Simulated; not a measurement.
# Si2NiPt: a closer look at a trial structure, part 2 of 2

The task, for Si2NiPt: get its elastic tensor and see how the gap depends on the functional.

DFT PBE, scalar-relativistic, plane waves, PAW. Earlier steps stand in the parts before.

**3. The same geometry with r2SCAN**

Input file input.yaml:

```yaml
crystal:
  lattice:
    - [3.3084777998, 0.0, 0.0]
    - [0.0, 3.3084777998, 0.0]
    - [0.0, 0.0, 4.8846869235]
  atoms:
    - { symbol: Si, position: [0.5, 0.5, 0.8354241869] }
    - { symbol: Si, position: [0.0, 0.0, 0.1497439777] }
    - { symbol: Ni, position: [0.0, 0.0, 0.6754371202] }
    - { symbol: Pt, position: [0.5, 0.5, 0.3393947151] }
basis:
  ecutwfc: 500
kpoints:
  mp_grid: { grid: [14, 14, 10] }
  band_path:
    path:
      - [[0.0, 0.0, 0.0], [0.0, 0.5, 0.0], [0.5, 0.5, 0.0], [0.0, 0.0, 0.0], [0.0, 0.0, 0.5], [0.0, 0.5, 0.5], [0.5, 0.5, 0.5], [0.0, 0.0, 0.5]]
      - [[0.0, 0.5, 0.0], [0.0, 0.5, 0.5]]
      - [[0.5, 0.5, 0.0], [0.5, 0.5, 0.5]]
    npoints: 14
hamiltonian:
  xc: r2scan
scf:
  occupations: { method: gaussian, width: 0.1 }
  n_extra_bands: 10
output:
  forces: true
  stress: true
  eigenvalues: true
  populations: true
  dos: { projected: true, de: 0.02, nscf_kmesh: { grid: [17, 17, 12] } }
  bader: true
  write_density: true
  write_potential: true
  elf: true
  volumetric_format: npy
```

Run with:

```bash
dft run input.yaml --threads 4 --pin off --max-ram 8192MiB --backend cpu --events-out ev --progress --plain --runs-dir out
```

Log:

```text
Warning: RAYON_NUM_THREADS=4 ignored (pool sized by the plan → 4); use --threads N
scf.n_extra_bands = 10 over 22 filled bands (N_el = 44.0): the run solves 32 bands
Engine: dft, x86_64-unknown-linux-gnu
Pseudopotentials: kind: paw
Pseudopotential: Si, paw, valence charge 4, recommended cutoff 500 eV (meta_gga), Si.paw
Pseudopotential: Ni, paw, valence charge 18, recommended cutoff 500 eV (meta_gga), Ni.paw
Pseudopotential: Pt, paw, valence charge 18, recommended cutoff 500 eV (meta_gga), Pt.paw
Functional definition: r2SCAN
  parameter k0 = 0.174
  parameter k1 = 0.065
  parameter a1 = 4.9479
  exchange = r2scan_x(k0 = k0, k1 = k1, a1 = a1)
  correlation = r2scan_c
Crystal: 4 atoms, lattice volume = 53.468 Å³
Basis set: ecut = 500 eV, 1337 PW (Γ), exchange–correlation on 100×100×144 points (64 copies of the dense FFT grid, shifted against one another)
Bands: 32, of which v1, the nominal top of the filled ones, is band 22 counted from 1 (21 counted from 0)
Symmetry: 8 space group operations
Space group: P4mm (ITA 99), of the structure as read, at distance tolerance 3.8e-5 Å
k-points: 216 of 1960 (time reversal used)
Non-local potential: Si, projectors of the file, l = 0: 2, l = 1: 2, l = 2: 2
Non-local potential: Ni, projectors of the file, l = 0: 3, l = 1: 2, l = 2: 3, l = 3: 1
Non-local potential: Pt, projectors of the file, l = 0: 3, l = 1: 2, l = 2: 2, l = 3: 1
PAW form: soft (Blöchl's): semilocal exchange-correlation on the pseudo side does not see the compensation charge
PAW frozen core: Si, regenerated for the run's functional (the file was generated under x = pbe(κ = 0.804, μ = 0.2195149727645171), c = pbe(β = 0.06672455060314922))
PAW frozen core: Ni, regenerated for the run's functional (the file was generated under x = pbe(κ = 0.804, μ = 0.2195149727645171), c = pbe(β = 0.06672455060314922))
PAW frozen core: Pt, regenerated for the run's functional (the file was generated under x = pbe(κ = 0.804, μ = 0.2195149727645171), c = pbe(β = 0.06672455060314922))
PAW one-centre angular grid: Si, 302 points (default); XC on 160 Gauss nodes
PAW one-centre angular grid: Ni, 590 points (default); XC on 160 Gauss nodes
PAW one-centre angular grid: Pt, 590 points (default); XC on 160 Gauss nodes
Initial density: superposition of atomic densities (neutral atoms: chi_scale 0, normalization atom), corrected by the library's trained network
Initial wavefunctions: pseudopotential atomic-orbital guess
Functional: x = r2scan, c = r2scan; τ floored in thin density (d = 2e-4 eV/Å³)
SCF iter   1: F=—  HF=-19661.974929 eV  |F-HF|=—  |Δ(HF+E_count)|=         —  Δρ=2.88e-2  dr2=4.22e-1  dr2_τ=8.50e-2  ethr=1.77e-3  ⟨swp⟩=5.4  Hψ=29998  notcnv=0  defer=211
preconditioner: auto → Kerker (q_TF=auto, 2.641 Å⁻¹)  [metal: Δε(μ)=0.006 eV  Ē_g=11.281 eV  σ=0.100 eV  W_gap=0.03  n_scr=16 (ndim 8)  ℏωp=26.9 eV  f_vac=0.000  D(μ)=1.12/eV (n_scr^D=6)]
SCF iter   2: F=—  HF=-19662.098323 eV  |F-HF|=—  |Δ(HF+E_count)|=   1.23e-1  Δρ=3.98e-2  dr2=5.62e-1  dr2_τ=3.55e-3  ethr=9.58e-4  ⟨swp⟩=2.3  Hψ=11704  notcnv=0  defer=843
SCF iter   3: F=—  HF=-19662.041514 eV  |F-HF|=—  |Δ(HF+E_count)|=   5.68e-2  Δρ=6.49e-3  dr2=1.57e-2  dr2_τ=7.54e-4  ethr=9.58e-4  ⟨swp⟩=2.0  Hψ=8224  notcnv=0  defer=843
SCF iter   4: F=—  HF=-19662.040018 eV  |F-HF|=—  |Δ(HF+E_count)|=   1.50e-3  Δρ=2.32e-3  dr2=1.94e-3  dr2_τ=6.45e-5  ethr=3.57e-5  ⟨swp⟩=2.4  Hψ=12616  notcnv=0  defer=835
SCF iter   5: F=—  HF=-19662.040726 eV  |F-HF|=—  |Δ(HF+E_count)|=   7.08e-4  Δρ=2.19e-3  dr2=1.67e-3  dr2_τ=1.57e-5  ethr=4.40e-6  ⟨swp⟩=2.0  Hψ=9040  notcnv=0  defer=835
SCF iter   6: F=—  HF=-19662.040799 eV  |F-HF|=—  |Δ(HF+E_count)|=   7.35e-5  Δρ=2.76e-4  dr2=3.09e-5  dr2_τ=1.56e-6  ethr=3.79e-6  ⟨swp⟩=2.4  Hψ=8893  notcnv=0  defer=835
SCF iter   7: F=—  HF=-19662.040819 eV  |F-HF|=—  |Δ(HF+E_count)|=   1.91e-5  Δρ=3.81e-4  dr2=5.73e-5  dr2_τ=1.82e-7  ethr=7.01e-8  ⟨swp⟩=2.0  Hψ=10839  notcnv=0  defer=835
SCF iter   8: F=—  HF=-19662.040818 eV  |F-HF|=—  |Δ(HF+E_count)|=   9.49e-7  Δρ=7.27e-5  dr2=1.86e-6  dr2_τ=1.33e-8  ethr=7.01e-8  ⟨swp⟩=2.0  Hψ=7469  notcnv=0  defer=835
SCF iter   9: F=-19662.040818 eV  HF=-19662.040818 eV  |F-HF|=1.06e-9  |Δ(HF+E_count)|=   1.82e-7  Δρ=8.88e-6  dr2=4.01e-8  dr2_τ=2.11e-9  ethr=2.27e-10  ⟨swp⟩=12.1  Hψ=52987  notcnv=0
SCF 1 converged in 9 iterations: F = -19662.040818 eV  dr2 = 4.01e-8
NSCF: frozen V_eff on 129 k-points
NSCF: frozen V_eff on 315 k-points
SCF converged after 9 iterations
Free energy (F): -19662.040818 eV
Harris-Foulkes:  -19662.040818 eV  (|F-HF|=1.06e-9)
Internal energy: -19662.036388 eV  (E = F + TS)
E sigma→0 (E₀):  -19662.038603 eV
Entropy (-TS):   -0.004430 eV (-1.107 meV/atom)
Fermi energy:    16.707092 eV
--- Per-component energies (eV) ---
  E_band       = -557.125662
  E_kinetic    = 1009.028853
  E_local      = -6668.934031  (includes V_loc(G=0)·N_el)
  E_nonlocal   = 889.720392
  E_hartree    = 2803.610345
  E_xc         = -435.426164
  E_vxc        = -560.555063  (∫ρ·V_xc dr)
  E_paw        = -12165.449384  (= ΣΔE_a)
  E_vpaw       = -868.804306  (= ΣTr[D̂ρ^β])
  E_aug_tail   = 0.000358  (compensation charges beyond the density's cutoff)
  E_vtau       = 35.185955  (kinetic-family band-sum trace: ∫τ·v_τ [+ j·A + Jᵃ·Aᵃ] dr)
  E_ewald      = -5093.902327
  E_core_change = -0.684429  (= ΣΔE_core)
  E_smearing   = -0.004430  (= −TS)
  E_closure    = -0.000000  (closes the sum)
  Σ components = -19662.040818   (vs F -19662.040818, Δ=0.00e0)
--- Forces (eV/Å), atoms counted from 1 ---
  atom   1  Si     0.00000000     0.00000000    -0.05767224
  atom   2  Si    -0.00000000     0.00000000     0.04848702
  atom   3  Ni     0.00000000     0.00000000     0.08280580
  atom   4  Pt    -0.00000000     0.00000000    -0.07361152
  max |Σ_I F_I| component: 9.07e-6 eV/Å
--- Stress (GPa, compression-positive) ---
       -3.782315       0.000000      -0.000000
        0.000000      -3.782315       0.000000
       -0.000000       0.000000      -6.485605
  P = ⅓ Tr σ = -4.6834 GPa (-46.834 kbar)
--- Band table (eV; the first three rows and the last of 216) ---
  k-point 0: bands = ["-90.8943", "-85.1688", "-49.9062", "-49.7823", "-49.7823", "-38.9380", "-38.7345", "-38.7345", "2.3849", "7.1516", "9.9390", "10.5298", "11.6790", "11.6790", "12.4340", "13.2011", "13.6011", "13.9643", "13.9643", "14.3705", "14.3838", "15.9044", "15.9044", "19.5387", "21.8353", "21.8706", "21.8706", "23.5710", "24.8289", "26.2418", "26.2418", "26.5464"]
  k-point 1: bands = ["-90.8943", "-85.1688", "-49.9062", "-49.7823", "-49.7823", "-38.9381", "-38.7345", "-38.7345", "2.4482", "7.0233", "9.7783", "10.5396", "11.6597", "11.6597", "12.4377", "13.3435", "13.5837", "13.9112", "13.9112", "14.3653", "14.6423", "16.0744", "16.0744", "19.4327", "21.6876", "21.6876", "21.8006", "23.3828", "25.2153", "26.3309", "26.3309", "26.6388"]
  k-point 2: bands = ["-90.8943", "-85.1688", "-49.9062", "-49.7823", "-49.7823", "-38.9383", "-38.7345", "-38.7345", "2.6315", "6.6473", "9.5179", "10.5656", "11.6097", "11.6097", "12.4477", "13.4543", "13.5377", "13.8004", "13.8004", "14.3517", "15.4990", "16.5250", "16.5250", "19.1838", "21.1862", "21.1862", "21.7153", "23.0713", "25.8905", "26.5915", "26.5915", "26.8748"]
  k-point 215: bands = ["-90.8940", "-85.1672", "-49.9057", "-49.7859", "-49.7859", "-38.9329", "-38.7672", "-38.7672", "7.1545", "8.7982", "8.9626", "8.9626", "9.7718", "11.1926", "12.4130", "12.4130", "13.8174", "13.8268", "13.8268", "14.4180", "14.6040", "14.6649", "16.6099", "16.6099", "16.7683", "18.6738", "24.2858", "24.2858", "24.6722", "25.9516", "26.3003", "27.6965"]
--- Löwdin populations: 4 sites ---
  site symbol       q [e]
     0     Si      4.2215
     1     Si      4.1656
     2     Ni     17.4882
     3     Pt     17.6683
  spilling = 0.010371 (of n_electrons = 44.000000)
--- Bader charges: 4 sites ---
  site symbol  charge [e]  shift [e]
     0     Si      0.6642     0.0008
     1     Si      0.8691     0.0017
     2     Ni     -0.2409     0.0079
     3     Pt     -1.2924     0.0088
  estimated error of the sums over rays = 5.1e-4 e
```

Run time: 66 s. Hardware: 4 threads of Intel Xeon at 2.70GHz, shared host; peak memory 0.86 GiB.

Site by site:

```csv
atom,Löwdin electrons,Bader charge (e),Bader volume (Å³)
Si1,4.22,+0.66,11.5
Si2,4.17,+0.87,10.5
Ni3,17.49,-0.24,12.1
Pt4,17.67,-1.29,19.3
```

The Löwdin counts miss 0.46 of the 44 electrons, which the atomic orbitals do not span, so they are no charges.

bands.tsv at the labelled points (eV, zero at the Fermi level; the bands nearest the Fermi level):

| point | band 19 | band 20 | band 21 | band 22 | band 23 | band 24 | band 25 | band 26 |
| --- | --- | --- | --- | --- | --- | --- | --- | --- |
| Γ | -2.74 | -2.34 | -2.32 | -0.80 | -0.80 | 2.83 | 5.13 | 5.16 |
| X | -2.94 | -2.81 | -2.65 | -2.14 | 0.91 | 2.16 | 3.45 | 4.24 |
| M | -2.89 | -2.45 | -2.10 | -2.04 | 0.88 | 1.84 | 1.84 | 2.56 |
| Γ | -2.74 | -2.34 | -2.32 | -0.80 | -0.80 | 2.83 | 5.13 | 5.16 |
| Z | -3.10 | -2.39 | 1.63 | 1.86 | 1.86 | 2.26 | 2.26 | 2.42 |
| R | -2.56 | -2.40 | -2.33 | -2.03 | 3.70 | 4.28 | 4.72 | 5.14 |
| A | -2.88 | -2.29 | -2.10 | -2.04 | -0.10 | -0.10 | 0.06 | 1.97 |
| Z | -3.10 | -2.39 | 1.63 | 1.86 | 1.86 | 2.26 | 2.26 | 2.42 |
| X | -2.94 | -2.81 | -2.65 | -2.14 | 0.91 | 2.16 | 3.45 | 4.24 |
| R | -2.56 | -2.40 | -2.33 | -2.03 | 3.70 | 4.28 | 4.72 | 5.14 |
| M | -2.89 | -2.45 | -2.10 | -2.04 | 0.88 | 1.84 | 1.84 | 2.56 |
| A | -2.88 | -2.29 | -2.10 | -2.04 | -0.10 | -0.10 | 0.06 | 1.97 |

Counts of states by energy window (eV from the Fermi level), total and by projection:

```csv
from,to,total,Si 3s,Si 3p,Ni 3d,Pt 5d
-8,-7,2.04,0.11,0.80,0.10,0.86
-7,-6,2.26,0.10,0.58,0.11,1.33
-6,-5,4.07,0.11,0.70,0.38,2.72
-5,-4,2.81,0.09,0.68,0.65,1.26
-4,-3,3.92,0.09,0.64,2.25,0.79
-3,-2,5.93,0.08,0.44,4.14,1.05
-2,-1,2.15,0.13,0.50,1.09,0.28
-1,0,0.60,0.06,0.26,0.13,0.09
0,1,1.63,0.20,0.60,0.40,0.25
1,2,1.61,0.26,0.66,0.24,0.16
2,3,1.60,0.27,0.69,0.13,0.14
3,4,1.66,0.16,0.80,0.08,0.13
4,5,1.59,0.11,0.82,0.06,0.09
5,6,1.59,0.07,0.58,0.04,0.06
```

A further 20 or so states lie below the table's range.

Density in a lattice plane of the grid's cell (edges 3.31 and 4.88 Å, at 0.000 of the third edge), which holds Si and Ni.

Ten even steps from ' ' (0.04 e/Å³) to '@' (49.77 e/Å³):
```
                                
                                
                                
                                
==::..                      ..::
@@**::                      ::**
@@**::                      ::**
--::..                      ..::
                                
                                
                                
                                
                                
                                
                                
                                
                                
                                
                                
                                
```
Columns run along the first of these edges and rows up along the second, over one cell in 16 and 20 even steps from the bottom left corner. Atoms in the plane (fractional): Si at (0.00, 0.15), Ni at (0.00, 0.68).

ELF in the same plane.

Ten even steps from ' ' (0.07) to '@' (0.77):
```
@@@@@@%%**==..      ..==**%%@@@@
++++++++==--::......::--==++++++
::::::::----::::..::::----::::::
--::::..::::::::::::::::::..::::
++++--::....::::::::::....::--++
%%##++--::..............::--++##
%%##++--..................--++##
++++--::..              ..::--++
----::..                  ..::--
..............      ............
::::::::::....      ....::::::::
++++++==--::....  ....::--==++++
######**++--::......::--++**####
****####**==--......--==**####**
::--++**##++--::..::--++##**++--
--::::++**++==::..::==++**++::::
##--::--++++--......--++++--::--
==--::--++==::..  ..::==++--::--
++++****++--..      ..--++****++
@@@@@@%%**--..      ..--**%%@@@@
```
Columns run along the first of these edges and rows up along the second, over one cell in 16 and 20 even steps from the bottom left corner. Atoms in the plane (fractional): Si at (0.00, 0.15), Ni at (0.00, 0.68).

Both are smooth fields of the valence electrons: close to the nuclei they are not physical.

Maxima of ELF outside the ion cores: 0.81 on the Si–Ni line, 0.9 Å from Si; 0.76 on the Si–Pt line, 0.8 Å from Si.

**4. A further run, with the input changed**

Input file input.yaml:

```yaml
crystal:
  lattice:
    - [3.3084777998, 0.0, 0.0]
    - [0.0, 3.3084777998, 0.0]
    - [0.0, 0.0, 4.8846869235]
  atoms:
    - { symbol: Si, position: [0.5, 0.5, 0.8354241869] }
    - { symbol: Si, position: [0.0, 0.0, 0.1497439777] }
    - { symbol: Ni, position: [0.0, 0.0, 0.6754371202] }
    - { symbol: Pt, position: [0.5, 0.5, 0.3393947151] }
basis:
  ecutwfc: 500
kpoints:
  mp_grid: { grid: [14, 14, 10] }
hamiltonian:
  xc: r2scan
scf:
  occupations: { method: methfessel_paxton, width: 2.0 }
  max_iter: 75
output:
  forces: true
  eigenvalues: true
  stress: true
```

Run with:

```bash
dft run input.yaml --threads 4 --pin off --max-ram 8192MiB --backend cpu --events-out ev --progress --plain --runs-dir out
```

Log (excerpt; [...] marks lines left out):

```text
Warning: RAYON_NUM_THREADS=4 ignored (pool sized by the plan → 4); use --threads N
band count auto-derived: 34 (N_el = 44.0; filled up to band 22; 27 by the electrons, moments and atoms)
[...]
[... 5 set-up lines as earlier in the session ...]
[...]
Crystal: 4 atoms, lattice volume = 53.468 Å³
Basis set: ecut = 500 eV, 1337 PW (Γ), exchange–correlation on 100×100×144 points (64 copies of the dense FFT grid, shifted against one another)
Bands: 34, of which v1, the nominal top of the filled ones, is band 22 counted from 1 (21 counted from 0)
[... 1 set-up line as earlier in the session ...]
[...]
SCF converged after 10 iterations
Stability not checked: this state was not tested for a lower state beside it, because cold or Methfessel-Paxton smearing, or corrected tetrahedra, fill the levels in a way that the test cannot read (fill_not_monotonic; see scf.lower_state_search)
Free energy (F): -19661.592249 eV
[...]
E sigma→0 (E₀):  -19661.853942 eV
Entropy (-TS):   1.046773 eV (261.693 meV/atom)
Fermi energy:    16.365770 eV
[...]
--- Forces (eV/Å), atoms counted from 1 ---
  atom   1  Si     0.00000000     0.00000000     0.04318607
  atom   2  Si    -0.00000000     0.00000000    -0.16079763
  atom   3  Ni     0.00000000     0.00000000     0.38982025
  atom   4  Pt    -0.00000000     0.00000000    -0.27213355
[...]
--- Stress (GPa, compression-positive) ---
       -6.399011       0.000000      -0.000000
        0.000000      -6.399011       0.000000
       -0.000000       0.000000      -7.935910
  P = ⅓ Tr σ = -6.9113 GPa (-69.113 kbar)
--- Band table (eV; the first three rows and the last of 216) ---
[...]
```

It took 26 s on 4 threads of Intel Xeon at 2.70GHz, shared host; peak memory 0.75 GiB.

**5. Can this result be trusted?**

This run ends as converged. That alone doesn't make the input a sound one.

The suspect setting: scf.occupations.method is methfessel_paxton; scf.occupations.width is 2.0. The width is far wider than usual, so occupations near the Fermi level are blurred and the entropy term grows.

To undo it: set scf.occupations.method to gaussian and scf.occupations.width to 0.1.

```csv
run,ending,energy change,pressure (GPa),gap (eV),force (eV/Å),cycles,time
step 3,converged,0,-4.7,0.00,0.08,9,66 s
altered,converged,+46.2 meV/atom (σ→0),-6.9,0.00,0.39,10,26 s
```

Changing the smearing moves the energy by +46.2 meV/atom (σ→0 values), and the pressure goes from -4.7 to -6.9 GPa and the largest force goes from 0.08 to 0.39 eV/Å.

**6. The levels side by side**

```csv
level,gap (eV),pressure (GPa),CPU time,against the first
PBE,0.00,0.0,2.5 min,× 1
r2SCAN,0.00,-4.7,4.2 min,× 1.7
```

All at the geometry relaxed with the first.

**7. What came out**

The summary covers parts 1 to 2.

```
                          quantity                                    value
       C11, C12, C44 (relaxed-ion)                         193, 155, 90 GPa
       C33, C13, C66 (relaxed-ion)                         349, 129, 96 GPa
      B, G, E (Hill) (relaxed-ion)                         170, 64, 170 GPa
       Poisson ratio (relaxed-ion)                                     0.33
                 Debye temperature                                    362 K
                      gap (r2SCAN)                             none (metal)
states at the Fermi level (r2SCAN)                     0.92 per eV per cell
            Bader charges (r2SCAN)  Si +0.66 to +0.87, Ni -0.24, Pt -1.29 e
```

What this shows: It is stable against strain: the least eigenvalue of C is 38 GPa. By Pugh's rule of thumb B/G = 2.66 (over 1.75) points to a ductile solid; Young's modulus ranges from about 65 to 253 GPa with direction. All levels find a metal. At this fixed cell r2SCAN gives -4.7 GPa, so it would relax to a smaller volume. These runs have no spin-orbit coupling; with Pt it would split and shift bands. Spin polarisation is off in the runs that give these values; a magnetic solution could lie lower.
